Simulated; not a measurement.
# SiTeH3+: geometry optimisation

Aim: relax SiTeH3+ at this level.

The runs use an electronic-structure code; RKS wB97X-V/def2-TZVP.

## Step 1: Where the work starts

SMILES `[SiH2+][TeH]`, 5 atoms, charge 1, spin multiplicity 1.

Atoms are counted from 1 here; the program's logs count them from 0.

Bond lengths: Si1–Te2 2.395 Å, Si1–H3 1.492 Å, Si1–H4 1.491 Å, Te2–H5 1.685 Å. Angles: Te2–Si1–H3 121.3°, Te2–Si1–H4 117.7°, H3–Si1–H4 121.0°, Si1–Te2–H5 88.8°.

As a file:

```
Si   -0.2128   -0.7014    0.0495
Te    1.4308    1.0389   -0.0283
H    -1.6705   -0.3943   -0.0379
H     0.2693   -2.1058    0.1809
H     0.1832    2.1626   -0.1642
```

## Step 2: Relaxation

The input, input.yaml:

```yaml
crystal:
  periodic: [false, false, false]
  atoms:
    - { symbol: Si, position_ang: [-0.212802, -0.701395, 0.049481] }
    - { symbol: Te, position_ang: [1.430777, 1.038852, -0.02827] }
    - { symbol: H, position_ang: [-1.670528, -0.394259, -0.037925] }
    - { symbol: H, position_ang: [0.269334, -2.105814, 0.180941] }
    - { symbol: H, position_ang: [0.183209, 2.162626, -0.164228] }
total_charge: 1
basis:
  gaussian: { orbitals: def2-TZVP }
hamiltonian:
  xc: { name: wB97X-V }
output:
  forces: true
relax:
  f_tol: 0.003
  max_steps: 120
```

On the command line:

```console
$ dft run input.yaml --threads 1 --pin off --max-ram 2560MiB --backend cpu --events-out ev --progress --plain --runs-dir out
```

The program printed:

```text
Warning: RAYON_NUM_THREADS=1 ignored (pool sized by the plan → 1); use --threads N
The last accepted step is kept in <dir> (removed where the run ends without a failure and the disk answers)
Engine: dft, x86_64-unknown-linux-gnu
Functional definition: wB97X-V
  parameter omega = 0.3/bohr
  parameter cx = 0.167
  parameter cx1 = 0.603
  parameter cx2 = 1.194
  parameter css0 = 0.556
  parameter css1 = -0.257
  parameter cos0 = 1.219
  parameter cos1 = -1.850
  parameter b = 6.0
  parameter c = 0.01
  exchange = spin_sum(e_x_unif_sr(omega)*poly(b97_u_x, 1 - cx, cx1, cx2)) + cx*exact_x_sr(omega) + exact_x_lr(omega)
  correlation = spin_sum(e_c_pw_same_spin*poly(b97_u_same, css0, css1))
      + integral(e_c_pw_opposite_spin*poly(b97_u_opposite, cos0, cos1)) + vv10(b, c)
795 factors; their error is unknown
222 factors; integrals over basis functions are off by at most 2.9e-6 eV
mean field evaluation 1: about -15209.6399 eV, gradient 1.2e1 eV
mean field evaluation 2: about -15209.9662 eV, gradient 8.0e0 eV
mean field evaluation 4: about -15210.0807 eV, gradient 5.7e-1 eV
mean field evaluation 8: about -15210.1617 eV, gradient 3.3e-1 eV
mean field evaluation 16: about -15210.1618 eV, gradient 3.9e-5 eV
mean field -15210.16180372 eV, -558.9631364686 hartree, gradient 3.9e-5 eV, S^2 0.000000; 0 other end points of the search recorded, 0 dependent functions left out
the calculation of the forces begins
reference -15210.16180183 eV, -558.9631363992 hartree; 20, 20 occupied and 85, 85 virtual orbitals, 795 factors
relax step   1: F+E_penalty+E_count = -15210.16180372 eV  Δ(F+E_penalty+E_count) = +0.000e0 eV  max|allowed force component| = 8.646e-1 eV/Å  Δτ_max = 0.0000 Å  (29 SCF iters, accepted)
these checks for a lower state are left out or cut short: starts, cluster_reference, orbital_swaps, neighbouring_geometries, increment
795 factors; their error is unknown
222 factors; integrals over basis functions are off by at most 2.6e-6 eV
mean field -15210.18406275 eV, -558.9639544731 hartree, gradient 2.0e-5 eV, S^2 0.000000; 0 other end points of the search recorded, 0 dependent functions left out
the calculation of the forces begins
reference -15210.18406087 eV, -558.9639544039 hartree; 20, 20 occupied and 85, 85 virtual orbitals, 795 factors
relax step   2: F+E_penalty+E_count = -15210.18406275 eV  Δ(F+E_penalty+E_count) = -2.226e-2 eV  max|allowed force component| = 6.479e-1 eV/Å  Δτ_max = 0.0481 Å  (35 SCF iters, accepted)
these checks for a lower state are left out or cut short: starts, cluster_reference, orbital_swaps, neighbouring_geometries, increment
795 factors; their error is unknown
222 factors; integrals over basis functions are off by at most 2.7e-6 eV
mean field -15210.19509150 eV, -558.9643597721 hartree, gradient 1.9e-5 eV, S^2 0.000000; 0 other end points of the search recorded, 0 dependent functions left out
the calculation of the forces begins
reference -15210.19508962 eV, -558.9643597029 hartree; 20, 20 occupied and 85, 85 virtual orbitals, 795 factors
relax step   3: F+E_penalty+E_count = -15210.19509150 eV  Δ(F+E_penalty+E_count) = -1.103e-2 eV  max|allowed force component| = 6.974e-2 eV/Å  Δτ_max = 0.0229 Å  (36 SCF iters, accepted)
these checks for a lower state are left out or cut short: starts, cluster_reference, orbital_swaps, neighbouring_geometries, increment
795 factors; their error is unknown
222 factors; integrals over basis functions are off by at most 2.7e-6 eV
mean field evaluation 32: about -15210.1148 eV, gradient 4.6e-1 eV
mean field -15210.19528432 eV, -558.9643668580 hartree, gradient 2.0e-5 eV, S^2 0.000000; 0 other end points of the search recorded, 0 dependent functions left out
the calculation of the forces begins
reference -15210.19528243 eV, -558.9643667887 hartree; 20, 20 occupied and 85, 85 virtual orbitals, 795 factors
relax step   4: F+E_penalty+E_count = -15210.19528432 eV  Δ(F+E_penalty+E_count) = -1.928e-4 eV  max|allowed force component| = 1.762e-2 eV/Å  Δτ_max = 0.0115 Å  (37 SCF iters, accepted)
these checks for a lower state are left out or cut short: starts, cluster_reference, orbital_swaps, neighbouring_geometries, increment
795 factors; their error is unknown
222 factors; integrals over basis functions are off by at most 2.7e-6 eV
mean field -15210.19534240 eV, -558.9643689925 hartree, gradient 2.0e-5 eV, S^2 0.000000; 0 other end points of the search recorded, 0 dependent functions left out
the calculation of the forces begins
reference -15210.19534051 eV, -558.9643689232 hartree; 20, 20 occupied and 85, 85 virtual orbitals, 795 factors
relax step   5: F+E_penalty+E_count = -15210.19534240 eV  Δ(F+E_penalty+E_count) = -5.808e-5 eV  max|allowed force component| = 1.847e-3 eV/Å  Δτ_max = 0.0040 Å  (36 SCF iters, accepted)
795 factors; their error is unknown
222 factors; integrals over basis functions are off by at most 2.7e-6 eV
mean field evaluation 64: about -15210.1953 eV, gradient 1.3e-3 eV
mean field -15210.19534240 eV, -558.9643689925 hartree, gradient 2.0e-5 eV, S^2 0.000000; 1 other end points of the search recorded, 0 dependent functions left out
the calculation of the forces begins
reference -15210.19534051 eV, -558.9643689232 hartree; 20, 20 occupied and 85, 85 virtual orbitals, 795 factors
Total energy: -15210.19534051 eV, -558.9643689232 hartree
Atom 0 at    -0.200302    -0.687860     0.047133 Å, force     0.001438     0.001847     0.000473 eV/Å
Atom 1 at     1.404111     1.029648    -0.025717 Å, force     0.000684     0.000284    -0.000460 eV/Å
Atom 2 at    -1.639482    -0.400479    -0.033877 Å, force    -0.000671    -0.000821    -0.000390 eV/Å
Atom 3 at     0.250180    -2.080563     0.177189 Å, force    -0.000991    -0.001039     0.000047 eV/Å
Atom 4 at     0.185483     2.139263    -0.164729 Å, force    -0.000459    -0.000272     0.000331 eV/Å
Dipole moment:    -0.637658    -0.546603     0.017996 e Å
```

Run time: 82 s. Hardware: 1 thread of Intel Xeon Platinum 8259CL at 2.50GHz (Skylake/Cascade Lake), shared host; peak memory 0.25 GiB.

The steps of the relaxation:

```csv
step,energy from step 1 (eV),largest force component (eV/Å)
1,0.0000,0.8646
2,-0.0223,0.6479
3,-0.0333,0.0697
4,-0.0335,0.0176
5,-0.0335,0.0018
```

Distances of close pairs at the start and the end, largest changes first:

```csv
bond,before (Å),after (Å),change (Å)
Si1–Te2,2.395,2.351,-0.044
Te2–H5,1.685,1.654,-0.031
Si1–H3,1.492,1.470,-0.022
Si1–H4,1.491,1.470,-0.021
```

## Step 3: What came out

| quantity | value |
| --- | --- |
| energy gained | 0.0335 eV |
| root mean square move | 0.027 Å |

In words: Bond lengths: Si1–Te2 2.351 Å, Si1–H3 1.470 Å, Si1–H4 1.470 Å, Te2–H5 1.654 Å. Angles: Te2–Si1–H3 121.6°, Te2–Si1–H4 119.1°, H3–Si1–H4 119.4°, Si1–Te2–H5 89.4°. No frequencies were computed here.
